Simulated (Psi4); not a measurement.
# BNH3F3 (SMILES [NH3+][B-](F)(F)F): SVWN5/cc-pVDZ

What is the energy change on altering one bond length of BNH3F3 at SVWN5/cc-pVDZ? 

The calculation is run with Psi4 1.11.

2 further runs of the same task are left out: 2 set aside as unsound or not needed.

## 1. The system as given

BNH3F3: 8 atoms, total charge 0, spin state singlet. As SMILES, `[NH3+][B-](F)(F)F`. The coordinates come from a PBE0-D4/def2-TZVP relaxation.

Bond lengths: N1–B2 1.674 Å, B2–F3 1.368 Å, B2–F4 1.368 Å, B2–F5 1.368 Å, N1–H6 1.015 Å, N1–H7 1.015 Å, N1–H8 1.015 Å. Some angles: N1–B2–F3 104.1°, N1–B2–F4 104.1°, N1–B2–F5 104.1°, F3–B2–F4 114.2°, F3–B2–F5 114.2°, F4–B2–F5 114.2°, B2–N1–H6 110.1°, B2–N1–H7 110.1°, B2–N1–H8 110.1°, H6–N1–H7 108.9°.

## 2. Energy and gradient at SVWN5/cc-pVDZ

Contents of calc.in:

```
memory 1.6 GB

molecule mol {
  0 1
  N     -0.501800    -0.052400     0.645700
  B      0.531500     0.038700    -0.668100
  F      1.521100    -0.860400    -0.378100
  F     -0.251400    -0.312100    -1.733900
  F      0.943600     1.343300    -0.679400
  H     -1.280300     0.587300     0.522000
  H     -0.006300     0.194600     1.496700
  H     -0.864300    -0.996100     0.739300
  symmetry c1
}

set basis cc-pVDZ
set puream true
set e_convergence 1e-09
set d_convergence 1e-08
set scf_type pk
set dft_radial_points 99
set dft_spherical_points 590

e_tot, wfn = gradient("scf", dft_functional={"name": "SVWN5", "x_functionals": {"LDA_X": {}}, "c_functionals": {"LDA_C_VWN": {}}}, return_wfn=True)
oeprop(wfn, "LOWDIN_CHARGES", "WIBERG_LOWDIN_INDICES", "MULLIKEN_CHARGES")
```

Started as:

```console
$ psi4 -n 1 calc.in calc.out
```

calc.out:

```text
[...]
  Running in c1 symmetry.
[...]
  Nuclear repulsion =  191.439123084637203
[...]
  Multiplicity = 1
[...]
  Nalpha       = 21
  Nbeta        = 21
[...]
    Number of basis functions: 85
[...]
   @RKS iter   1:  -378.23957868766524   -2.35365e-01   1.02102e-02 DIIS/ADIIS
[...]
   @RKS iter  11:  -378.52275530696835   -2.55795e-12   3.78074e-09 DIIS
[...]
    Orbital Energies [Eh]
    ---------------------
    Doubly Occupied:
       1A    -24.044589     2A    -24.044548     3A    -24.044536
       4A    -13.948548     5A     -6.498249     6A     -1.069456
       7A     -1.026702     8A     -1.026676     9A     -0.880921
      10A     -0.518671    11A     -0.518659    12A     -0.491436
      13A     -0.435440    14A     -0.415599    15A     -0.415587
      16A     -0.326381    17A     -0.326380    18A     -0.304288
      19A     -0.304272    20A     -0.301698    21A     -0.280476
[...]
  @RKS Final Energy:  -378.52275530696835
   => Energetics <=
    Nuclear Repulsion Energy =            191.4391230846372025
    One-Electron Energy =                -909.5325353441536436
    Two-Electron Energy =                 380.5375794874894382
    DFT Exchange-Correlation Energy =     -40.9669225349413750
    Empirical Dispersion Energy =           0.0000000000000000
    VV10 Nonlocal Energy =                  0.0000000000000000
    Total Energy =                       -378.5227553069683495
[...]
 Multipole Moments:
 ------------------------------------------------------------------------------------
     Multipole            Electronic (a.u.)      Nuclear  (a.u.)        Total (a.u.)
 ------------------------------------------------------------------------------------
 L = 1.  Multiply by 2.5417464519 to convert [e a0] to [Debye]
 Dipole X            :          2.6662083           -4.1662771           -1.5000689
 Dipole Y            :          0.2350676           -0.3675062           -0.1324386
 Dipole Z            :         -3.3900137            5.2976523            1.9076386
 Magnitude           :                                                    2.4303974
[...]
  -Total Gradient:
     Atom            X                  Y                   Z
    ------   -----------------  -----------------  -----------------
       1       -0.011324961030    -0.000948935613     0.014308937654
       2        0.001579448087     0.000105218266    -0.001954175188
       3       -0.000787259545     0.001569856963    -0.001585228282
       4        0.002121598162     0.000648396659     0.000647779093
       5        0.000166188056    -0.002043105917    -0.001084235534
       6        0.010986858396    -0.009413075243     0.002357706668
       7       -0.007653941643    -0.003639355510    -0.011881572803
       8        0.004866173045     0.013729761839    -0.000828218282
[...]
  Mulliken Charges: (a.u.)
   Center  Symbol    Alpha    Beta     Spin     Total
       1     N     3.50050  3.50050  0.00000 -0.00100
       2     B     2.53121  2.53121  0.00000 -0.06242
       3     F     4.57000  4.57000  0.00000 -0.14000
       4     F     4.57003  4.57003  0.00000 -0.14006
       5     F     4.57003  4.57003  0.00000 -0.14006
       6     H     0.41942  0.41942  0.00000  0.16116
       7     H     0.41941  0.41941  0.00000  0.16118
       8     H     0.41941  0.41941  0.00000  0.16119
   Total alpha = 21.00000, Total beta = 21.00000, Total charge =  0.00000
[...]
```

Run time: 11 s. Hardware: 1 thread of Intel Xeon 6975P-C (Granite Rapids), shared host; peak memory 0.59 GiB.

## 3. The distorted shape, same level

Contents of job.py:

```python
import psi4

psi4.set_memory('1600 MB')
psi4.set_num_threads(1)
psi4.core.set_output_file('bf3h3n.out', False)

m = psi4.geometry("""
0 1
N
B 1 1.673941
F 2 1.368133 1 104.14444
F 2 1.368182 3 114.23755 1 -112.93299
F 2 1.368187 3 114.23723 4 -134.12813
H 1 1.015175 2 110.08688 3 -179.95366
H 1 1.8274 6 108.85081 2 120.74248
H 1 1.015252 6 108.85351 2 -120.74287
units angstrom
symmetry c1
no_reorient
no_com
""")

options = {'basis': 'cc-pVDZ', 'reference': 'rks', 'puream': True, 'e_convergence': 1e-09, 'd_convergence': 1e-08, 'scf_type': 'pk', 'dft_radial_points': 99, 'dft_spherical_points': 590}
psi4.set_options(options)

e, wfn = psi4.gradient('scf', dft_functional={"name": "SVWN5", "x_functionals": {"LDA_X": {}}, "c_functionals": {"LDA_C_VWN": {}}}, molecule=m, return_wfn=True)
psi4.oeprop(wfn, 'WIBERG_LOWDIN_INDICES', 'MAYER_INDICES', 'LOWDIN_CHARGES')
print('gradient / Eh bohr^-1')
print(e.np.round(6))
print(f'energy = {wfn.energy():.10f} Eh')
```

Started as:

```console
$ python job.py
```

bf3h3n.out (excerpt; [...] marks lines left out):

```text
[...]
  Running in c1 symmetry.
[...]
  Nuclear repulsion =  188.594278629229791
[...]
  Multiplicity = 1
[...]
  Nalpha       = 21
  Nbeta        = 21
[...]
    Number of basis functions: 85
[...]
   @RKS iter   1:  -377.96494770995417   -1.85656e-01   1.11273e-02 ADIIS/DIIS
[...]
   @RKS iter  13:  -378.39335405953994   -5.17275e-12   3.75919e-09 DIIS
[...]
  @RKS Final Energy:  -378.39335405953994
   => Energetics <=
    Nuclear Repulsion Energy =            188.5942786292297910
    One-Electron Energy =                -904.0986401043954857
    Two-Electron Energy =                 377.8947900767479382
    DFT Exchange-Correlation Energy =     -40.7837826611221104
    Empirical Dispersion Energy =           0.0000000000000000
    VV10 Nonlocal Energy =                  0.0000000000000000
    Total Energy =                       -378.3933540595399450
[...]
 Multipole Moments:
 ------------------------------------------------------------------------------------
     Multipole            Electronic (a.u.)      Nuclear  (a.u.)        Total (a.u.)
 ------------------------------------------------------------------------------------
 L = 1.  Multiply by 2.5417464519 to convert [e a0] to [Debye]
 Dipole X            :          0.4756768           -0.6272408           -0.1515640
 Dipole Y            :          0.2741822           -0.3617288           -0.0875466
 Dipole Z            :          4.6078892           -7.0143186           -2.4064294
 Magnitude           :                                                    2.4127865
[...]
  -Total Gradient:
     Atom            X                  Y                   Z
    ------   -----------------  -----------------  -----------------
       1        0.060859634103     0.035139449152    -0.010679375205
       2        0.016264319288     0.009333064469     0.009954377551
       3       -0.002046641809     0.001312315088    -0.001739364582
       4       -0.005055667583    -0.002907524234     0.005684262886
       5        0.000096418425    -0.002407656651    -0.001740087867
       6        0.007265074009    -0.015170768287     0.012103243230
       7       -0.067989321907    -0.039179402551    -0.025629232948
       8       -0.009427412228     0.013860529932     0.012081969384
[...]
```

Standard output:

```text
gradient / Eh bohr^-1
[[ 6.0860e-02  3.5139e-02 -1.0679e-02]
 [ 1.6264e-02  9.3330e-03  9.9540e-03]
 [-2.0470e-03  1.3120e-03 -1.7390e-03]
 [-5.0560e-03 -2.9080e-03  5.6840e-03]
 [ 9.6000e-05 -2.4080e-03 -1.7400e-03]
 [ 7.2650e-03 -1.5171e-02  1.2103e-02]
 [-6.7989e-02 -3.9179e-02 -2.5629e-02]
 [-9.4270e-03  1.3861e-02  1.2082e-02]]
energy = -378.3933540595 Eh
```

Run time: 12 s. Hardware: 1 thread of Intel Xeon 6975P-C (Granite Rapids), shared host; peak memory 0.59 GiB.

## 4. Outcome

Level: SVWN5/cc-pVDZ.

| quantity | value |
| --- | --- |
| first shape: total energy | -378.52276 Eh |
| first shape: dipole moment | 6.18 D |
| first shape: HOMO energy | -7.63 eV |
| first shape: LUMO energy | -0.48 eV |
| first shape: HOMO–LUMO gap | 7.15 eV |
| first shape: largest force on an atom | 0.940 eV/Å |
| distorted shape: total energy | -378.39335 Eh |
| distorted shape: dipole moment | 6.13 D |
| distorted shape: HOMO energy | -7.60 eV |
| distorted shape: LUMO energy | -5.40 eV |
| distorted shape: HOMO–LUMO gap | 2.19 eV |
| distorted shape: largest force on an atom | 4.245 eV/Å |
| energy change with the N1–H7 bond stretched from 1.015 to 1.827 Å | 3.521 eV |

In words: With the N1–H7 bond stretched from 1.015 to 1.827 Å the energy rises by 3.52 eV (340 kJ/mol). The first shape isn't relaxed at this level, so the change isn't measured from a minimum. The largest force (first shape) is 0.94 eV/Å: the shape isn't a stationary point for this species at this level. Mulliken charges (first shape) run from -0.14 on F4 to +0.16 on H8; they depend strongly on the basis.
